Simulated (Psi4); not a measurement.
# RbCl (SMILES [Cl][Rb]) at MN15/def2-SVP (core potential, sweep point 6)

Aim: the vertical singlet–triplet gap of RbCl at MN15/def2-SVP (core potential, sweep point 6), from 2 runs. 

The results are computed with Psi4 1.11.

4 further runs of the same task are left out: 4 set aside as unsound or not needed.

## (1) The system as given

The species is RbCl (2 atoms), meant as a singlet with charge 0. SMILES: `[Cl][Rb]`. The shape comes from GFN2-xTB, which is rough for such elements, and wasn't checked as a minimum.

Bond lengths: Cl1–Rb2 2.715 Å.

## (2) A single-point energy at MN15/def2-SVP (core potential, sweep point 6)

Input file job.inp:

```
memory 1600 MB

molecule {
  Cl     0.000000     0.000000     0.000000
  Rb     0.000000     0.000000     2.714820
  symmetry c1
}

set globals {
  basis                def2-SVP
  reference            rks
  puream               true
  scf_type             pk
  dft_radial_points    99
  dft_spherical_points 590
  d_convergence        1e-08
  e_convergence        1e-08
}

energy("mn15")
print_variables()
```

Started as:

```
$ psi4 -n 1 job.inp job.out
```

job.out (excerpt; [...] marks lines left out):

```text
[...]
    !!!  WARNING: ECP capability is in beta. Please check occupations closely.  !!!
[...]
  Running in c1 symmetry.
[...]
  Nuclear repulsion =   29.823013397761176
[...]
  Multiplicity = 1
[...]
  Nalpha       = 13
  Nbeta        = 13
[...]
    Number of basis functions: 42
[...]
   @RKS iter   1:  -483.97736087065203   -6.15556e-01   8.67247e-03 DIIS/ADIIS
[...]
   @RKS iter  10:  -484.05539187452877   -1.36424e-12   2.88429e-09 DIIS
[...]
    Orbital Energies [Eh]
    ---------------------
    Doubly Occupied:
       1A   -100.163438     2A     -9.009659     3A     -7.028520
       4A     -7.028305     5A     -7.028305     6A     -1.315429
       7A     -0.703025     8A     -0.676480     9A     -0.676480
      10A     -0.640523    11A     -0.234582    12A     -0.230722
      13A     -0.230722
[...]
  @RKS Final Energy:  -484.05539187452877
   => Energetics <=
    Nuclear Repulsion Energy =             29.8230133977611764
    One-Electron Energy =                -737.4338259496539649
    Two-Electron Energy =                 241.8131528230201184
    DFT Exchange-Correlation Energy =     -18.2577321456561279
    Empirical Dispersion Energy =           0.0000000000000000
    VV10 Nonlocal Energy =                  0.0000000000000000
    Total Energy =                       -484.0553918745287660
[...]
 Multipole Moments:
 ------------------------------------------------------------------------------------
     Multipole            Electronic (a.u.)      Nuclear  (a.u.)        Total (a.u.)
 ------------------------------------------------------------------------------------
 L = 1.  Multiply by 2.5417464519 to convert [e a0] to [Debye]
 Dipole X            :          0.0000000            0.0000000            0.0000000
 Dipole Y            :         -0.0000000            0.0000000           -0.0000000
 Dipole Z            :         52.2459957          -48.3059292            3.9400665
 Magnitude           :                                                    3.9400665
[...]
```

It took 8.1 s on 1 thread of Intel Xeon Platinum 8259CL at 2.50GHz (Skylake/Cascade Lake), shared host; peak memory 0.5 GiB.

## (3) The triplet

Input file input.inp:

```
memory 1.6 GB

molecule {
  0 3
  Cl     0.000000     0.000000     0.000000
  Rb     0.000000     0.000000     2.714820
  symmetry c1
}

set globals {
  basis def2-SVP
  reference uks
  puream true
  scf_type pk
  dft_radial_points 99
  dft_spherical_points 590
  d_convergence 1e-08
  e_convergence 1e-08
  maxiter 100
}

energy_value = energy("mn15")
```

Started as:

```
$ psi4 -i input.inp -o input.out -n 1
```

input.out (excerpt; [...] marks lines left out):

```text
[...]
    !!!  WARNING: ECP capability is in beta. Please check occupations closely.  !!!
[...]
  Running in c1 symmetry.
[...]
  Nuclear repulsion =   29.823013397761176
[...]
  Multiplicity = 3
[...]
  Nalpha       = 14
  Nbeta        = 12
[...]
    Number of basis functions: 42
[...]
   @UKS iter   1:  -483.85489362260176   -4.93089e-01   4.60089e-03 DIIS/ADIIS
[...]
   @UKS iter  32:  -483.88348290793289   -2.84217e-13   2.39009e-09 DIIS
[...]
   @S^2 Observed:                2.001409893E+00
[...]
    Orbital Energies [Eh]
    ---------------------
    Alpha Occupied:
       1A   -100.416117     2A     -9.261898     3A     -7.297931
       4A     -7.271452     5A     -7.271315     6A     -1.314758
       7A     -0.913710     8A     -0.677481     9A     -0.673982
      10A     -0.672978    11A     -0.476565    12A     -0.438517
      13A     -0.435957    14A     -0.101996
    Alpha Virtual:
      15A     -0.003212    16A     -0.001144    17A      0.005185
      18A      0.039364    19A      0.043954    20A      0.044077
      21A      0.050799    22A      0.055022    23A      0.066085
      24A      0.271645    25A      0.275982    26A      0.289252
[...]
  @UKS Final Energy:  -483.88348290793289
   => Energetics <=
    Nuclear Repulsion Energy =             29.8230133977611764
    One-Electron Energy =                -733.3634042759082377
    Two-Electron Energy =                 237.7928084029008176
    DFT Exchange-Correlation Energy =     -18.1359004326866504
    Empirical Dispersion Energy =           0.0000000000000000
    VV10 Nonlocal Energy =                  0.0000000000000000
    Total Energy =                       -483.8834829079328301
[...]
 Multipole Moments:
 ------------------------------------------------------------------------------------
     Multipole            Electronic (a.u.)      Nuclear  (a.u.)        Total (a.u.)
 ------------------------------------------------------------------------------------
 L = 1.  Multiply by 2.5417464519 to convert [e a0] to [Debye]
 Dipole X            :         -0.0000000            0.0000000           -0.0000000
 Dipole Y            :         -0.0000000            0.0000000           -0.0000000
 Dipole Z            :         47.5756504          -48.3059292           -0.7302788
 Magnitude           :                                                    0.7302788
[...]
```

It took 23 s on 1 thread of Intel Xeon Platinum 8259CL at 2.50GHz (Skylake/Cascade Lake), shared host; peak memory 0.49 GiB.

## (4) What came out

Level: MN15/def2-SVP (core potential, sweep point 6).

| quantity | value |
| --- | --- |
| singlet: total energy | -484.05539 Eh |
| singlet: dipole moment | 10.01 D |
| singlet: HOMO energy | -6.28 eV |
| singlet: LUMO energy | -0.32 eV |
| singlet: HOMO–LUMO gap | 5.96 eV |
| triplet: total energy | -483.88348 Eh |
| triplet: dipole moment | 1.86 D |
| triplet: HOMO energy (highest over α and β) | -2.78 eV |
| triplet: ⟨S²⟩ | 2.001 |
| vertical energy of the triplet above the singlet | 4.678 eV |

At this shape the triplet lies 4.68 eV (108 kcal/mol) above the singlet.
